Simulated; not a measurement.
# BeTe (F-43m): how far a G0W0 gap depends on its settings

Aim: test how the G0W0 gap of BeTe in the zincblende structure moves with the number of bands, the screening cutoff and the other choices.

Program: an electronic-structure code. G0W0, plane waves. (Simulation; spin polarisation is off.)

## (1) The structure to begin with

The cell was relaxed beforehand with r2SCAN.

The symmetry is F-43m (No. 216, cubic); a = 5.657 Å in the conventional setting, 22.63 Å³ an atom. Around Be lie 4 Te at 2.45 Å; around Te lie 4 Be at 2.45 Å.

Structure file:

```cif
data_structure
_symmetry_space_group_name_H-M 'P 1'
_symmetry_Int_Tables_number 1
_cell_length_a 4.0003
_cell_length_b 4.0003
_cell_length_c 4.0003
_cell_angle_alpha 60.000
_cell_angle_beta 60.000
_cell_angle_gamma 60.000
_cell_volume 45.26
loop_
_atom_site_label
_atom_site_type_symbol
_atom_site_fract_x
_atom_site_fract_y
_atom_site_fract_z
_atom_site_occupancy
Be1 Be 0.00000 0.00000 0.00000 1
Te1 Te 0.25000 0.25000 0.25000 1
```

## (2) From PBE, 8 empty bands, 80 eV

input.yaml reads:

```yaml
crystal:
  lattice:
    - [0.0, 2.8286236224, 2.8286236224]
    - [2.8286236224, 0.0, 2.8286236224]
    - [2.8286236224, 2.8286236224, 0.0]
  atoms:
    - { symbol: Be, position: [0.0, 0.0, 0.0] }
    - { symbol: Te, position: [0.25, 0.25, 0.25] }
kpoints:
  mp_grid: { grid: [4, 4, 4] }
hamiltonian:
  xc: pbe
scf:
  occupations: { method: fixed }
gw:
  n_empty_bands: 8
  ecut_chi: 80
  qp_bands: [v1, c1]
  qp_kpoints: band_edges
  screening: { model: contour_deformation }
```

On the command line:

```
$ dft run input.yaml --threads 4 --pin off --max-ram 3686MiB --backend cpu --events-out ev --progress --plain --runs-dir out
```

Standard output:

```text
Warning: RAYON_NUM_THREADS=4 ignored (pool sized by the plan → 4); use --threads N
Engine: dft, aarch64-unknown-linux-gnu
Pseudopotentials: kind: paw
Pseudopotential: Be, paw, valence charge 2, recommended cutoff 420 eV (normal), Be.paw
Pseudopotential: Te, paw, valence charge 16, recommended cutoff 420 eV (normal), Te.paw
Functional definition: PBE
  parameter kappa = 0.804
  parameter beta = 0.06672455060314922
  exchange = pbe_x(kappa = kappa, mu = beta*pi^2/3)
  correlation = pbe_c(beta = beta)
Crystal: 2 atoms, lattice volume = 45.264 Å³
Basis set: ecut = 420 eV, 893 PW (Γ)
Bands: 13, of which v1, the nominal top of the filled ones, is band 9 counted from 1 (8 counted from 0)
Symmetry: 24 space group operations
Space group: F-43m (ITA 216), of the structure as read, at distance tolerance 3.6e-5 Å
k-points: 8 of 64 (time reversal used)
Non-local potential: Be, projectors of the file, l = 0: 2, l = 1: 2, l = 2: 1
Non-local potential: Te, projectors of the file, l = 0: 2, l = 1: 2, l = 2: 2, l = 3: 2
PAW form: soft (Blöchl's): semilocal exchange-correlation on the pseudo side does not see the compensation charge
PAW one-centre angular grid: Be, 110 points (default); XC on 64 Gauss nodes
PAW one-centre angular grid: Te, 590 points (default); XC on 64 Gauss nodes
Initial density: superposition of atomic densities (neutral atoms: chi_scale 0, normalization atom), corrected by the library's trained network
Initial wavefunctions: pseudopotential atomic-orbital guess
Functional: x = pbe(κ = 0.804, μ = 0.2195149727645171), c = pbe(β = 0.06672455060314922)
SCF iter   1: F=—  HF=-7073.368523 eV  |F-HF|=—  |Δ(HF+E_count)|=         —  Δρ=1.32e-3  dr2=1.49e-3  ethr=1.77e-3  ⟨swp⟩=4.9  Hψ=572  notcnv=0  defer=10
preconditioner: auto → none  [insulator: Δε(μ)=2.021 eV  Ē_g=10.172 eV  n_scr=14 (ndim 8)  ℏωp=15.6 eV  f_vac=0.010  ε∞_Penn≈3.4]
SCF iter   2: F=—  HF=-7073.368109 eV  |F-HF|=—  |Δ(HF+E_count)|=   4.14e-4  Δρ=6.00e-4  dr2=2.25e-4  ethr=8.29e-6  ⟨swp⟩=2.9  Hψ=250  notcnv=0  defer=14
SCF iter   3: F=—  HF=-7073.368058 eV  |F-HF|=—  |Δ(HF+E_count)|=   5.16e-5  Δρ=2.59e-4  dr2=3.21e-5  ethr=1.25e-6  ⟨swp⟩=2.9  Hψ=183  notcnv=0  defer=13
SCF iter   4: F=—  HF=-7073.368072 eV  |F-HF|=—  |Δ(HF+E_count)|=   1.46e-5  Δρ=6.68e-5  dr2=3.17e-6  ethr=1.79e-7  ⟨swp⟩=3.0  Hψ=176  notcnv=0  defer=10
SCF iter   5: F=—  HF=-7073.368072 eV  |F-HF|=—  |Δ(HF+E_count)|=   3.92e-7  Δρ=1.90e-5  dr2=2.98e-7  ethr=1.76e-8  ⟨swp⟩=2.6  Hψ=170  notcnv=0  defer=10
SCF iter   6: F=-7073.368072 eV  HF=-7073.368072 eV  |F-HF|=3.88e-8  |Δ(HF+E_count)|=   1.10e-7  Δρ=7.11e-6  dr2=4.39e-8  ethr=5.56e-10  ⟨swp⟩=5.6  Hψ=413  notcnv=0
SCF 1 converged in 6 iterations: F = -7073.368072 eV  dr2 = 4.39e-8
NSCF: frozen V_eff on 8 k-points
G₀W₀ screening: q 1/8
G₀W₀ screening: q 2/8 (q-point 5)
G₀W₀ screening: q 3/8 (q-point 6)
G₀W₀ screening: q 4/8 (q-point 2)
G₀W₀ screening: q 5/8 (q-point 4)
G₀W₀ screening: q 6/8 (q-point 8)
G₀W₀ screening: q 7/8 (q-point 3)
G₀W₀ screening: q 8/8 (q-point 7)
G₀W₀ self-energy: k 1/5
G₀W₀ self-energy: k 2/5
G₀W₀ self-energy: k 3/5
G₀W₀ self-energy: k 4/5
G₀W₀ self-energy: k 5/5
NSCF: frozen V_eff on 1 k-points
SCF converged after 6 iterations
Free energy (F): -7073.368072 eV
Harris-Foulkes:  -7073.368072 eV  (|F-HF|=3.88e-8)
Internal energy: -7073.368072 eV  (E = F + TS)
E sigma→0 (E₀):  -7073.368072 eV
Fermi energy:    7.251925 eV
--- Per-component energies (eV) ---
  E_band       = -269.831718
  E_kinetic    = 199.831397
  E_local      = -1381.507315  (includes V_loc(G=0)·N_el)
  E_nonlocal   = -305.167428
  E_hartree    = 861.997424
  E_xc         = -143.285294
  E_vxc        = -124.031332  (∫ρ·V_xc dr)
  E_paw        = -4722.810965  (= ΣΔE_a)
  E_vpaw       = -382.959652  (= ΣTr[D̂ρ^β])
  E_aug_tail   = -0.000180  (compensation charges beyond the density's cutoff)
  E_ewald      = -1582.425711
  E_smearing   = -0.000000  (= −TS)
  E_closure    = 0.000000  (closes the sum)
  Σ components = -7073.368072   (vs F -7073.368072, Δ=0.00e0)
--- Band table (eV; the first three rows and the last of 8) ---
  k-point 0: bands = ["-28.9221", "-28.9221", "-28.9221", "-28.9102", "-28.9102", "-4.9561", "7.2519", "7.2519", "7.2519", "10.8784", "10.8784", "10.8784", "10.9775"]
  k-point 1: bands = ["-28.9212", "-28.9207", "-28.9207", "-28.9099", "-28.9099", "-4.4127", "3.9798", "6.5928", "6.5928", "10.5401", "11.7440", "11.7440", "14.2193"]
  k-point 2: bands = ["-28.9203", "-28.9196", "-28.9196", "-28.9092", "-28.9092", "-3.6449", "1.7981", "6.1422", "6.1422", "10.2962", "11.8608", "11.8608", "15.0787"]
  k-point 7: bands = ["-28.9200", "-28.9194", "-28.9160", "-28.9109", "-28.9087", "-3.1348", "2.7262", "3.6314", "4.1109", "12.5459", "12.7855", "12.8324", "13.3942"]
--- G₀W₀: contour deformation, 6 samples at zero and on the imaginary axis and 2 off it, 64 q-points, 8 empty bands' worth ---
  eigenvalues of the whole cell's RPA ε∞ on this k-mesh (on a slab, of 1 + 4πα/V) = 8.9238, 8.9238, 8.9238; static W/v taken at q = 0 is 0.112060
  bands read: the sum over 17 bands ends inside a degenerate multiplet in 2 slots, whose members it reads at an even weight; the widest, k=0: bands 17 to 19 (counted from 1) at 1/3 each
  gw.qp_kpoints: band_edges: 5 of 8 stored k-points solved, in 1 pass; an edge of the gap read off the rows below is read off those points alone
    valence top: of the k-points left out ik 5 came nearest to being solved in a further pass, in band 9 (counted from 1, as in the quasiparticle table): it holds the edge there only if its correction is more favourable than any solved in that band by at least 1.182 eV; those differ by 0.396 eV
    conduction bottom: of the k-points left out ik 4 came nearest to being solved in a further pass, in band 10 (counted from 1, as in the quasiparticle table): it holds the edge there only if its correction is more favourable than any solved in that band by at least 0.973 eV; those differ by 0.441 eV
    ik  band        ε_KS         Σx   Σc(E_QP)       V_xc       Z   E_QP_lin       E_QP  E_QP is
     0     9      7.2519   -16.2559     2.3149   -14.3604  0.8037     7.6698     7.6713  root
     0    10     10.8784    -6.1300    -3.1766   -10.6904  0.7949    12.2882    12.2622  root
     1     9      6.5928   -15.7982     2.3882   -13.7290  0.7967     6.9107     6.9117  root
     1    10     10.5401    -7.1228    -3.2514   -11.6797  0.7962    11.8680    11.8456  root
     2     9      6.1422   -15.7678     2.5335   -13.4820  0.7914     6.3892     6.3899  root
     2    10     10.2962    -7.4105    -3.2073   -11.8728  0.7969    11.5708    11.5512  root
     3     9      5.6069   -15.3512     2.5816   -12.9293  0.7858     5.7663     5.7667  root
     3    10      9.8793    -5.9552    -3.0157   -10.0898  0.8024    11.0120    10.9981  root
     6     9      4.6580   -15.3832     2.9094   -12.4969  0.7719     4.6811     4.6811  root
     6    10      9.2626    -5.3957    -2.9707    -9.3092  0.8118    10.2145    10.2054  root
```

It took 1.3 s on 4 threads of Arm Neoverse V1, shared host; peak memory 0.28 GiB.

The run ends with 2.53 eV on its mesh, which is not to be quoted. So few empty bands can't build the screening or the self-energy.

## (3) From PBE, 30 empty bands, 40 eV

input.yaml: that of step 2 with these lines changed.

```diff
@@ -15,4 +15,4 @@
 gw:
-  n_empty_bands: 8
-  ecut_chi: 80
+  n_empty_bands: 30
+  ecut_chi: 40
   qp_bands: [v1, c1]
```

On the command line:

```
$ dft run input.yaml --threads 4 --pin off --max-ram 3686MiB --backend cpu --events-out ev --progress --plain --runs-dir out
```

Standard output:

```text
Warning: RAYON_NUM_THREADS=4 ignored (pool sized by the plan → 4); use --threads N
[... 9 set-up lines as earlier in the session ...]
Crystal: 2 atoms, lattice volume = 45.264 Å³
Basis set: ecut = 420 eV, 893 PW (Γ)
Bands: 13, of which v1, the nominal top of the filled ones, is band 9 counted from 1 (8 counted from 0)
[... 2 set-up lines as earlier in the session ...]
k-points: 8 of 64 (time reversal used)
[... 8 set-up lines as earlier in the session ...]
SCF iter   1: F=—  HF=-7073.368523 eV  |F-HF|=—  |Δ(HF+E_count)|=         —  Δρ=1.32e-3  dr2=1.49e-3  ethr=1.77e-3  ⟨swp⟩=4.9  Hψ=572  notcnv=0  defer=10
preconditioner: auto → none  [insulator: Δε(μ)=2.021 eV  Ē_g=10.172 eV  n_scr=14 (ndim 8)  ℏωp=15.6 eV  f_vac=0.010  ε∞_Penn≈3.4]
SCF iter   2: F=—  HF=-7073.368109 eV  |F-HF|=—  |Δ(HF+E_count)|=   4.14e-4  Δρ=6.00e-4  dr2=2.25e-4  ethr=8.29e-6  ⟨swp⟩=2.9  Hψ=250  notcnv=0  defer=14
SCF iter   3: F=—  HF=-7073.368058 eV  |F-HF|=—  |Δ(HF+E_count)|=   5.16e-5  Δρ=2.59e-4  dr2=3.21e-5  ethr=1.25e-6  ⟨swp⟩=2.9  Hψ=183  notcnv=0  defer=13
SCF iter   4: F=—  HF=-7073.368072 eV  |F-HF|=—  |Δ(HF+E_count)|=   1.46e-5  Δρ=6.68e-5  dr2=3.17e-6  ethr=1.79e-7  ⟨swp⟩=3.0  Hψ=176  notcnv=0  defer=10
SCF iter   5: F=—  HF=-7073.368072 eV  |F-HF|=—  |Δ(HF+E_count)|=   3.92e-7  Δρ=1.90e-5  dr2=2.98e-7  ethr=1.76e-8  ⟨swp⟩=2.6  Hψ=170  notcnv=0  defer=10
SCF iter   6: F=-7073.368072 eV  HF=-7073.368072 eV  |F-HF|=3.88e-8  |Δ(HF+E_count)|=   1.10e-7  Δρ=7.11e-6  dr2=4.39e-8  ethr=5.56e-10  ⟨swp⟩=5.6  Hψ=413  notcnv=0
SCF 1 converged in 6 iterations: F = -7073.368072 eV  dr2 = 4.39e-8
NSCF: frozen V_eff on 8 k-points
G₀W₀ screening: q 1/8
G₀W₀ screening: q 2/8 (q-point 5)
G₀W₀ screening: q 3/8 (q-point 6)
G₀W₀ screening: q 4/8 (q-point 2)
G₀W₀ screening: q 5/8 (q-point 4)
G₀W₀ screening: q 6/8 (q-point 8)
G₀W₀ screening: q 7/8 (q-point 3)
G₀W₀ screening: q 8/8 (q-point 7)
G₀W₀ self-energy: k 1/5
G₀W₀ self-energy: k 2/5
G₀W₀ self-energy: k 3/5
G₀W₀ self-energy: k 4/5
G₀W₀ self-energy: k 5/5
NSCF: frozen V_eff on 1 k-points
SCF converged after 6 iterations
Free energy (F): -7073.368072 eV
Harris-Foulkes:  -7073.368072 eV  (|F-HF|=3.88e-8)
Internal energy: -7073.368072 eV  (E = F + TS)
E sigma→0 (E₀):  -7073.368072 eV
Fermi energy:    7.251925 eV
--- Per-component energies (eV) ---
  E_band       = -269.831718
  E_kinetic    = 199.831397
  E_local      = -1381.507315  (includes V_loc(G=0)·N_el)
  E_nonlocal   = -305.167428
  E_hartree    = 861.997424
  E_xc         = -143.285294
  E_vxc        = -124.031332  (∫ρ·V_xc dr)
  E_paw        = -4722.810965  (= ΣΔE_a)
  E_vpaw       = -382.959652  (= ΣTr[D̂ρ^β])
  E_aug_tail   = -0.000180  (compensation charges beyond the density's cutoff)
  E_ewald      = -1582.425711
  E_smearing   = -0.000000  (= −TS)
  E_closure    = 0.000000  (closes the sum)
  Σ components = -7073.368072   (vs F -7073.368072, Δ=0.00e0)
--- Band table (eV; the first three rows and the last of 8) ---
  k-point 0: bands = ["-28.9221", "-28.9221", "-28.9221", "-28.9102", "-28.9102", "-4.9561", "7.2519", "7.2519", "7.2519", "10.8784", "10.8784", "10.8784", "10.9775"]
  k-point 1: bands = ["-28.9212", "-28.9207", "-28.9207", "-28.9099", "-28.9099", "-4.4127", "3.9798", "6.5928", "6.5928", "10.5401", "11.7440", "11.7440", "14.2193"]
  k-point 2: bands = ["-28.9203", "-28.9196", "-28.9196", "-28.9092", "-28.9092", "-3.6449", "1.7981", "6.1422", "6.1422", "10.2962", "11.8608", "11.8608", "15.0787"]
  k-point 7: bands = ["-28.9200", "-28.9194", "-28.9160", "-28.9109", "-28.9087", "-3.1348", "2.7262", "3.6314", "4.1109", "12.5459", "12.7855", "12.8324", "13.3942"]
--- G₀W₀: contour deformation, 6 samples at zero and on the imaginary axis and 2 off it, 64 q-points, 30 empty bands' worth ---
  eigenvalues of the whole cell's RPA ε∞ on this k-mesh (on a slab, of 1 + 4πα/V) = 9.2317, 9.2317, 9.2317; static W/v taken at q = 0 is 0.108323
  gw.qp_kpoints: band_edges: 5 of 8 stored k-points solved, in 1 pass; an edge of the gap read off the rows below is read off those points alone
    valence top: of the k-points left out ik 5 came nearest to being solved in a further pass, in band 9 (counted from 1, as in the quasiparticle table): it holds the edge there only if its correction is more favourable than any solved in that band by at least 1.182 eV; those differ by 0.300 eV
    conduction bottom: of the k-points left out ik 4 came nearest to being solved in a further pass, in band 10 (counted from 1, as in the quasiparticle table): it holds the edge there only if its correction is more favourable than any solved in that band by at least 0.973 eV; those differ by 0.357 eV
    ik  band        ε_KS         Σx   Σc(E_QP)       V_xc       Z   E_QP_lin       E_QP  E_QP is
     0     9      7.2519   -16.2559     1.8447   -14.3604  0.7974     7.2012     7.2012  root
     0    10     10.8784    -6.1300    -3.8408   -10.6904  0.7860    11.6043    11.5979  root
     1     9      6.5928   -15.7982     1.9441   -13.7290  0.7913     6.4675     6.4677  root
     1    10     10.5401    -7.1228    -3.8444   -11.6797  0.7897    11.2587    11.2527  root
     2     9      6.1422   -15.7678     2.1061   -13.4820  0.7866     5.9622     5.9626  root
     2    10     10.2962    -7.4105    -3.7748   -11.8728  0.7910    10.9891    10.9837  root
     3     9      5.6069   -15.3512     2.1732   -12.9293  0.7818     5.3575     5.3582  root
     3    10      9.8793    -5.9552    -3.6132   -10.0898  0.7947    10.4035    10.4006  root
     6     9      4.6580   -15.3832     2.5352   -12.4969  0.7695     4.3052     4.3069  root
     6    10      9.2626    -5.3957    -3.5514    -9.3092  0.8040     9.6261     9.6248  root
```

It took 1.6 s on 4 threads of Arm Neoverse V1, shared host; peak memory 0.29 GiB.

On its 4×4×4 mesh the gap goes from 2.01 eV (PBE) to 2.42 eV, a shift of +0.41 eV, with 30 empty bands and a screening cutoff of 40 eV. The renormalisation factors Z of the two edge bands lie between 0.77 and 0.80.

(Continued in part 2 of 2.)
